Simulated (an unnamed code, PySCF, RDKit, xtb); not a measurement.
# C7H4N2: which of the isomers drawn lies lowest?, part 2 of 2

Which of a sample of isomers of C7H4N2 is the most stable in the gas at 298.15 K, and what are its properties? The sample is small against all isomers, and the most stable one of this formula need not be in it.

xtb, the unnamed code and PySCF; isolated molecules. Earlier steps stand in the parts before.

## 12. The ranking

Energies in kcal/mol from c005a; G adds the thermal terms to the CCSD(T)/def2-SVP + MP2/def2-TZVPP - MP2/def2-SVP energy. The columns left of the relaxed level are at the tight-binding geometries.

```csv
label,SMILES,spin,GFN2-xTB,HF/STO-3G,r2SCAN-D4/def2-SVP,B3LYP/def2-SVP,HF/def2-SVP,MP2/def2-SVP,CCSD(T)/def2-SVP + MP2/def2-TZVPP - MP2/def2-SVP,G,share at equilibrium,T1
c005a,N#CC#Cc1cc[nH]c1,singlet,0.0,0.0,0.0,0.0,0.0,0.0,0.0,0.0,100.0 %,0.014
c141a,CC#C/C(C#N)=C\C#N,singlet,37.2,16.5,30.2,24.2,14.0,20.0,16.4,12.0,< 0.1 %,0.014
c885a,C#Cn1cccc1C#N,singlet,1.9,13.7,21.1,19.8,15.9,18.7,16.5,16.1,< 0.1 %,0.014
```

Lowest found: c005a, `N#CC#Cc1cc[nH]c1`, a singlet. Bond lengths: C1–C2 1.373 Å, C2–C3 1.223 Å, C3–C4 1.413 Å, C4–C5 1.440 Å, C5–C6 1.375 Å, C4–C7 1.397 Å, C1–N8 1.167 Å, C6–N9 1.378 Å, C7–N9 1.361 Å, C5–H10 1.087 Å, C6–H11 1.087 Å, N9–H12 1.012 Å, C7–H13 1.087 Å. Some angles: C1–C2–C3 179.8°, C2–C1–N8 179.9°, C2–C3–C4 179.5°, C3–C4–C5 127.2°, C3–C4–C7 126.0°, C5–C4–C7 106.8°, C4–C5–C6 107.1°, C5–C6–N9 108.0°, C4–C7–N9 107.6°, C6–N9–C7 110.4°.

```xyz
13

C    -4.2289   -2.4350   -1.8442
C    -3.1039   -1.6563   -1.7349
C    -2.1003   -0.9650   -1.6346
C    -0.9448   -0.1586   -1.5286
C    -0.6148    0.9973   -2.3208
C     0.5987    1.4631   -1.8712
C     0.1023   -0.3404   -0.6226
N    -5.1847   -3.0976   -1.9361
N     1.0161    0.6432   -0.8456
H    -1.2169    1.4176   -3.1225
H     1.1985    2.3098   -2.1966
H     1.8798    0.7541   -0.3295
H     0.2377   -1.0973    0.1459
```

## 13. Density, orbitals and dipole (PBE0/def2-SVPD)

input.yaml reads:

```yaml
crystal:
  periodic: [false, false, false]
  atoms:
    - {symbol: C, position_ang: [-4.228868, -2.434969, -1.844196]}
    - {symbol: C, position_ang: [-3.103931, -1.656280, -1.734866]}
    - {symbol: C, position_ang: [-2.100346, -0.965038, -1.634582]}
    - {symbol: C, position_ang: [-0.944769, -0.158582, -1.528627]}
    - {symbol: C, position_ang: [-0.614772, 0.997330, -2.320789]}
    - {symbol: C, position_ang: [0.598735, 1.463119, -1.871189]}
    - {symbol: C, position_ang: [0.102277, -0.340430, -0.622570]}
    - {symbol: "N", position_ang: [-5.184662, -3.097644, -1.936120]}
    - {symbol: "N", position_ang: [1.016129, 0.643207, -0.845563]}
    - {symbol: H, position_ang: [-1.216883, 1.417553, -3.122486]}
    - {symbol: H, position_ang: [1.198524, 2.309795, -2.196554]}
    - {symbol: H, position_ang: [1.879842, 0.754148, -0.329466]}
    - {symbol: H, position_ang: [0.237694, -1.097325, 0.145885]}
basis:
  gaussian: {orbitals: def2-SVPD}
hamiltonian: {xc: {name: PBE0}}
output: {forces: true, orbitals: {seedname: orbitals}}
```

Run with:

```sh
$ dft run input.yaml --threads 4 --pin off --max-ram 7830MiB --events-out events.jsonl --progress --plain --runs-dir runs
```

The log of the run (excerpt; [...] marks lines left out):

```text
Warning: RAYON_NUM_THREADS=4 ignored (pool sized by the plan → 4); use --threads N
Functional definition: PBE0
  name "PBE0"
[...]
1789 factors; their error is unknown
[...]
mean field -10282.31803520 eV, -377.8682181880 hartree, gradient 3.7e-5 eV, S^2 0.000000; 0 other end points of the search recorded, 0 dependent functions left out
[...]
reference -10282.31807505 eV, -377.8682196525 hartree; 30, 30 occupied and 182, 182 virtual orbitals, 1789 factors
[...]
Atom 8 at     1.016129     0.643207    -0.845563 Å, force    -0.174887    -0.039875    -0.093565 eV/Å
Atom 9 at    -1.216883     1.417553    -3.122486 Å, force     0.028280    -0.015730     0.034060 eV/Å
Atom 10 at     1.198524     2.309795    -2.196554 Å, force    -0.033284    -0.048128     0.019281 eV/Å
Atom 11 at     1.879842     0.754148    -0.329466 Å, force    -0.160437    -0.019976    -0.097038 eV/Å
Atom 12 at     0.237694    -1.097325     0.145885 Å, force    -0.004475     0.042187    -0.040170 eV/Å
Dipole moment:     1.474015     0.818416     0.322038 e Å
```

Run time: 6.3 s. Hardware: 4 threads of Arm Neoverse V1, shared host; peak memory 0.67 GiB.

## 14. Electronic excitations (TD-PBE0/def2-SVPD)

An in-house driver calls PySCF's response routines at TD-PBE0/def2-SVPD; it has no typed input.

The log of the run:

```text
coarse grid: 12208 points
cycle   1  E = -377.7608400109  dE =  1.634e+00  |g| = 4.478e-01  |ddm| = 2.216e+01
cycle   2  E = -377.6331696137  dE =  1.277e-01  |g| = 8.716e-01  |ddm| = 7.172e+00
cycle   3  E = -377.8112452336  dE = -1.781e-01  |g| = 1.546e-01  |ddm| = 1.800e+00
cycle   4  E = -377.8160256608  dE = -4.780e-03  |g| = 7.666e-02  |ddm| = 6.855e-01
cycle   5  E = -377.8173777309  dE = -1.352e-03  |g| = 2.780e-02  |ddm| = 1.875e-01
cycle   6  E = -377.8175463628  dE = -1.686e-04  |g| = 8.547e-03  |ddm| = 1.467e-01
cycle   7  E = -377.8175607236  dE = -1.436e-05  |g| = 3.599e-03  |ddm| = 2.822e-02
cycle   8  E = -377.8175642866  dE = -3.563e-06  |g| = 7.815e-04  |ddm| = 9.079e-03
final grid: 121928 points
cycle   9  E = -377.8682134297  dE = -2.267e-05  |g| = 6.900e-03  |ddm| = 2.537e-01
cycle  10  E = -377.8681991721  dE =  1.426e-05  |g| = 1.034e-02  |ddm| = 8.385e-02
cycle  11  E = -377.8682241079  dE = -2.494e-05  |g| = 2.587e-03  |ddm| = 3.640e-02
cycle  12  E = -377.8682257058  dE = -1.598e-06  |g| = 5.403e-04  |ddm| = 6.238e-03
cycle  13  E = -377.8682257658  dE = -5.995e-08  |g| = 1.788e-04  |ddm| = 1.982e-03
cycle  14  E = -377.8682257725  dE = -6.708e-09  |g| = 6.041e-05  |ddm| = 5.370e-04
cycle  15  E = -377.8682257731  dE = -6.527e-10  |g| = 3.425e-05  |ddm| = 3.157e-04
cycle  16  E = -377.8682257734  dE = -2.922e-10  |g| = 1.232e-05  |ddm| = 8.780e-05
converged SCF energy = -377.8682257734

Static polarisability (au): isotropic 104.945, principal 52.292 76.951 185.592

Singlet excitations
state   eV       nm        f      main configurations
  1   4.2889    289.1   0.00000   H->L+1 0.88, H-1->L+1 0.08
  2   4.6441    267.0   0.21864   H->L 0.75, H-2->L+1 0.19
  3   4.9937    248.3   0.00000   H-2->L 0.96
  4   5.1676    239.9   0.01775   H-1->L 0.84
  5   5.4413    227.9   0.00003   H-1->L+1 0.88, H->L+1 0.09
  6   5.9485    208.4   0.00055   H->L+2 0.96
  7   6.2154    199.5   0.18106   H->L+3 0.55, H-2->L+1 0.17, H-3->L 0.14
  8   6.5010    190.7   0.57411   H-3->L 0.32, H->L+3 0.32, H-2->L+1 0.15

Triplet excitations (Tamm-Dancoff, eV): 3.2943 3.9753 4.1652
```

The roots found:

```csv
excited state,energy (eV),strength
1,4.289,0.0000
2,4.644,0.2186
3,4.994,0.0000
4,5.168,0.0177
5,5.441,0.0000
6,5.949,0.0006
7,6.215,0.1811
8,6.501,0.5741
```

## 15. NMR shieldings (GIAO PBE0/pcSseg-1)

An in-house driver calls PySCF's response routines at GIAO PBE0/pcSseg-1; it has no typed input.

The log of the run:

```text
coarse grid: 12208 points
cycle   1  E = -377.9707491548  dE =  1.716e+00  |g| = 4.596e-01  |ddm| = 3.959e+00
cycle   2  E = -377.8420927575  dE =  1.287e-01  |g| = 8.869e-01  |ddm| = 1.503e+00
cycle   3  E = -378.0225882973  dE = -1.805e-01  |g| = 1.596e-01  |ddm| = 9.477e-01
cycle   4  E = -378.0275771637  dE = -4.989e-03  |g| = 7.714e-02  |ddm| = 2.042e-01
cycle   5  E = -378.0289196537  dE = -1.342e-03  |g| = 2.716e-02  |ddm| = 8.521e-02
cycle   6  E = -378.0290746043  dE = -1.550e-04  |g| = 8.607e-03  |ddm| = 2.573e-02
cycle   7  E = -378.0290883705  dE = -1.377e-05  |g| = 3.809e-03  |ddm| = 8.726e-03
cycle   8  E = -378.0290922549  dE = -3.884e-06  |g| = 8.205e-04  |ddm| = 3.756e-03
final grid: 121928 points
cycle   9  E = -378.0807047075  dE = -2.560e-05  |g| = 7.058e-03  |ddm| = 9.369e-02
cycle  10  E = -378.0806919599  dE =  1.275e-05  |g| = 1.022e-02  |ddm| = 1.560e-02
cycle  11  E = -378.0807152874  dE = -2.333e-05  |g| = 2.712e-03  |ddm| = 9.674e-03
cycle  12  E = -378.0807170052  dE = -1.718e-06  |g| = 5.710e-04  |ddm| = 2.326e-03
cycle  13  E = -378.0807170694  dE = -6.425e-08  |g| = 1.871e-04  |ddm| = 6.231e-04
cycle  14  E = -378.0807170764  dE = -6.940e-09  |g| = 6.528e-05  |ddm| = 1.875e-04
cycle  15  E = -378.0807170771  dE = -7.710e-10  |g| = 3.470e-05  |ddm| = 7.959e-05
cycle  16  E = -378.0807170774  dE = -2.876e-10  |g| = 1.245e-05  |ddm| = 3.767e-05
converged SCF energy = -378.0807170774

GIAO shielding tensors (ppm)
atom      isotropic    diamagn.    paramagn.     s11        s22        s33       span
  0 C       72.039     264.969    -192.930    -36.699    -36.613    289.430    326.129
  1 C      111.050     245.037    -133.987     43.749     73.373    216.028    172.279
  2 C      104.720     243.312    -138.592      3.903      5.031    305.227    301.324
  3 C       77.208     260.783    -183.575     16.446     63.394    151.783    135.337
  4 C       61.767     248.950    -187.183    -17.161     47.104    155.359    172.520
  5 C       61.817     249.958    -188.140    -11.959     59.504    137.907    149.866
  6 C       50.960     251.189    -200.228    -31.499     46.747    137.632    169.131
  7 N      -51.626     341.342    -392.968   -230.894   -206.767    282.782    513.676
  8 N       88.124     325.111    -236.987     -1.124     86.327    179.169    180.293
  9 H       24.482      29.499      -5.017     21.906     24.933     26.606      4.701
 10 H       24.563      27.354      -2.791     21.305     25.038     27.347      6.042
 11 H       23.660      31.879      -8.219     17.739     23.222     30.019     12.281
 12 H       24.037      31.157      -7.120     20.962     24.624     26.526      5.564
```

Isotropic shieldings, averaged over atoms that the bond graph makes equivalent (absolute, not shifts):

```csv
atoms,shielding (ppm)
C1,72.0
C2,111.0
C3,104.7
C4,77.2
C5,61.8
C6,61.8
C7,51.0
N8,-51.6
N9,88.1
H10,24.48
H11,24.56
H12,23.66
H13,24.04
```

## 16. The cation at the same geometry (PBE0/def2-SVPD)

input.yaml reads:

```yaml
crystal:
  periodic: [false, false, false]
  atoms:
    - symbol: C
      position_ang: [-4.228868, -2.434969, -1.844196]
    - symbol: C
      position_ang: [-3.103931, -1.656280, -1.734866]
    - symbol: C
      position_ang: [-2.100346, -0.965038, -1.634582]
    - symbol: C
      position_ang: [-0.944769, -0.158582, -1.528627]
    - symbol: C
      position_ang: [-0.614772, 0.997330, -2.320789]
    - symbol: C
      position_ang: [0.598735, 1.463119, -1.871189]
    - symbol: C
      position_ang: [0.102277, -0.340430, -0.622570]
    - symbol: "N"
      position_ang: [-5.184662, -3.097644, -1.936120]
    - symbol: "N"
      position_ang: [1.016129, 0.643207, -0.845563]
    - symbol: H
      position_ang: [-1.216883, 1.417553, -3.122486]
    - symbol: H
      position_ang: [1.198524, 2.309795, -2.196554]
    - symbol: H
      position_ang: [1.879842, 0.754148, -0.329466]
    - symbol: H
      position_ang: [0.237694, -1.097325, 0.145885]
basis:
  gaussian:
    orbitals: def2-SVPD
total_charge: 1
hamiltonian:
  xc: {name: PBE0}
magnetization:
  spin_polarized: true
  initial_magnetization: 1
```

Run with:

```sh
$ dft run input.yaml --threads 4 --pin off --max-ram 7830MiB --events-out events.jsonl --progress --plain --runs-dir runs
```

The log of the run (excerpt; [...] marks lines left out):

```text
Warning: RAYON_NUM_THREADS=4 ignored (pool sized by the plan → 4); use --threads N
[... 2 set-up lines as earlier in the session ...]
[...]
1789 factors; their error is unknown
[...]
mean field -10273.74937337 eV, -377.5533256740 hartree, gradient 5.2e-5 eV, S^2 0.787066; 4 other end points of the search recorded, 0 dependent functions left out
reference -10273.74941297 eV, -377.5533271293 hartree; 30, 29 occupied and 182, 183 virtual orbitals, 1789 factors
Total energy: -10273.74941297 eV, -377.5533271293 hartree
```

Run time: 13 s. Hardware: 4 threads of Arm Neoverse V1, shared host; peak memory 0.84 GiB.

Difference from the parent: 8.57 eV.

## 17. The anion at the same geometry (PBE0/def2-SVPD)

input.yaml: that of step 16 with these lines changed.

```diff
@@ -19,3 +19,3 @@
       position_ang: [-5.184662, -3.097644, -1.936120]
-    - symbol: "N"
+    - symbol: N
       position_ang: [1.016129, 0.643207, -0.845563]
@@ -30,9 +30,6 @@
 basis:
-  gaussian:
-    orbitals: def2-SVPD
-total_charge: 1
-hamiltonian:
-  xc: {name: PBE0}
-magnetization:
-  spin_polarized: true
-  initial_magnetization: 1
+  gaussian: {orbitals: def2-SVPD}
+total_charge: -1
+magnetization: {spin_polarized: true, initial_magnetization: 1}
+hamiltonian: {xc: {name: PBE0}}
+scf: {lower_state_search: off}
```

Run with:

```sh
$ dft run input.yaml --threads 4 --pin off --max-ram 7830MiB --events-out events.jsonl --progress --plain --runs-dir runs
```

The log of the run (excerpt; [...] marks lines left out):

```text
Warning: RAYON_NUM_THREADS=4 ignored (pool sized by the plan → 4); use --threads N
[... 2 set-up lines as earlier in the session ...]
[...]
1789 factors; their error is unknown
[...]
mean field -10282.08991317 eV, -377.8598348580 hartree, gradient 5.4e-6 eV, S^2 0.767575; 0 other end points of the search recorded, 0 dependent functions left out
reference -10282.08995629 eV, -377.8598364427 hartree; 31, 30 occupied and 181, 182 virtual orbitals, 1789 factors
Total energy: -10282.08995629 eV, -377.8598364427 hartree
Checks for a lower state left out: stability, starts, cluster_reference, orbital_swaps, neighbouring_geometries, increment
```

Run time: 6.9 s. Hardware: 4 threads of Arm Neoverse V1, shared host; peak memory 0.76 GiB.

Parent less the species with the added electron: -0.23 eV. 

## 18. The triplet at the same geometry (PBE0/def2-SVPD)

input.yaml reads:

```yaml
crystal:
  periodic: [false, false, false]
  atoms:
    - {symbol: C, position_ang: [-4.228868, -2.434969, -1.844196]}
    - {symbol: C, position_ang: [-3.103931, -1.656280, -1.734866]}
    - {symbol: C, position_ang: [-2.100346, -0.965038, -1.634582]}
    - {symbol: C, position_ang: [-0.944769, -0.158582, -1.528627]}
    - {symbol: C, position_ang: [-0.614772, 0.997330, -2.320789]}
    - {symbol: C, position_ang: [0.598735, 1.463119, -1.871189]}
    - {symbol: C, position_ang: [0.102277, -0.340430, -0.622570]}
    - {symbol: N, position_ang: [-5.184662, -3.097644, -1.936120]}
    - {symbol: N, position_ang: [1.016129, 0.643207, -0.845563]}
    - {symbol: H, position_ang: [-1.216883, 1.417553, -3.122486]}
    - {symbol: H, position_ang: [1.198524, 2.309795, -2.196554]}
    - {symbol: H, position_ang: [1.879842, 0.754148, -0.329466]}
    - {symbol: H, position_ang: [0.237694, -1.097325, 0.145885]}
basis:
  gaussian:
    orbitals: def2-SVPD
magnetization:
  spin_polarized: true
  initial_magnetization: 2
hamiltonian:
  xc: pbe0
```

Run with:

```sh
$ dft run input.yaml --threads 4 --pin off --max-ram 7830MiB --events-out events.jsonl --progress --plain --runs-dir runs
```

The log of the run (excerpt; [...] marks lines left out):

```text
Warning: RAYON_NUM_THREADS=4 ignored (pool sized by the plan → 4); use --threads N
[... 2 set-up lines as earlier in the session ...]
[...]
1789 factors; their error is unknown
[...]
mean field -10278.91767192 eV, -377.7432571425 hartree, gradient 2.5e-5 eV, S^2 2.016674; 4 other end points of the search recorded, 0 dependent functions left out
reference -10278.91771213 eV, -377.7432586201 hartree; 31, 29 occupied and 181, 183 virtual orbitals, 1789 factors
Total energy: -10278.91771213 eV, -377.7432586201 hartree
```

It took 17 s on 4 threads of Arm Neoverse V1, shared host; peak memory 0.87 GiB.

It lies 3.40 eV above the singlet.

## 19. Results

The summary covers parts 1 to 2.

```
                                           quantity                                                                    value
                             lowest structure found                                                N#CC#Cc1cc[nH]c1, singlet
                                      next finalist                    CC#C/C(C#N)=C\C#N, singlet, 12.0 kcal/mol higher in G
          share at equilibrium, among the finalists                                                                  100.0 %
                                             funnel  22 starts, 21 minima at GFN2-xTB, 7 screening runs, 3 relaxed, 3 ranked
                     dipole moment (PBE0/def2-SVPD)                                                                   8.24 D
                       HOMO energy (PBE0/def2-SVPD)                                                                 -6.87 eV
                       LUMO energy (PBE0/def2-SVPD)                                                                 -1.45 eV
                     HOMO–LUMO gap (PBE0/def2-SVPD)                                                                  5.42 eV
              lowest excitation (TD-PBE0/def2-SVPD)                                                      4.29 eV (f = 0.000)
       strongest of the states computed, same level                                                      6.50 eV (f = 0.574)
lowest triplet excitation, same level, Tamm-Dancoff                                                                  3.29 eV
                         vertical ionisation energy                                                                  8.57 eV
                         vertical electron affinity                       -0.23 eV (unbound: the value depends on the basis)
                      vertical triplet less singlet                                                                 +3.40 eV
```

In words: `N#CC#Cc1cc[nH]c1` comes out lowest. The margin of 12.0 kcal/mol over the next finalist is beyond the usual error of the last level; it says nothing of structures that weren't ranked. GFN2-xTB, HF/STO-3G, r2SCAN-D4/def2-SVP, B3LYP/def2-SVP, HF/def2-SVP and MP2/def2-SVP already put its bonding pattern lowest among the structures in one piece. Lowest found is not proven lowest: the search is finite, and each finalist counts with one conformer. Only 14 drawn patterns were tried, so whole families of isomers are missing, and the result ranks this sample alone.
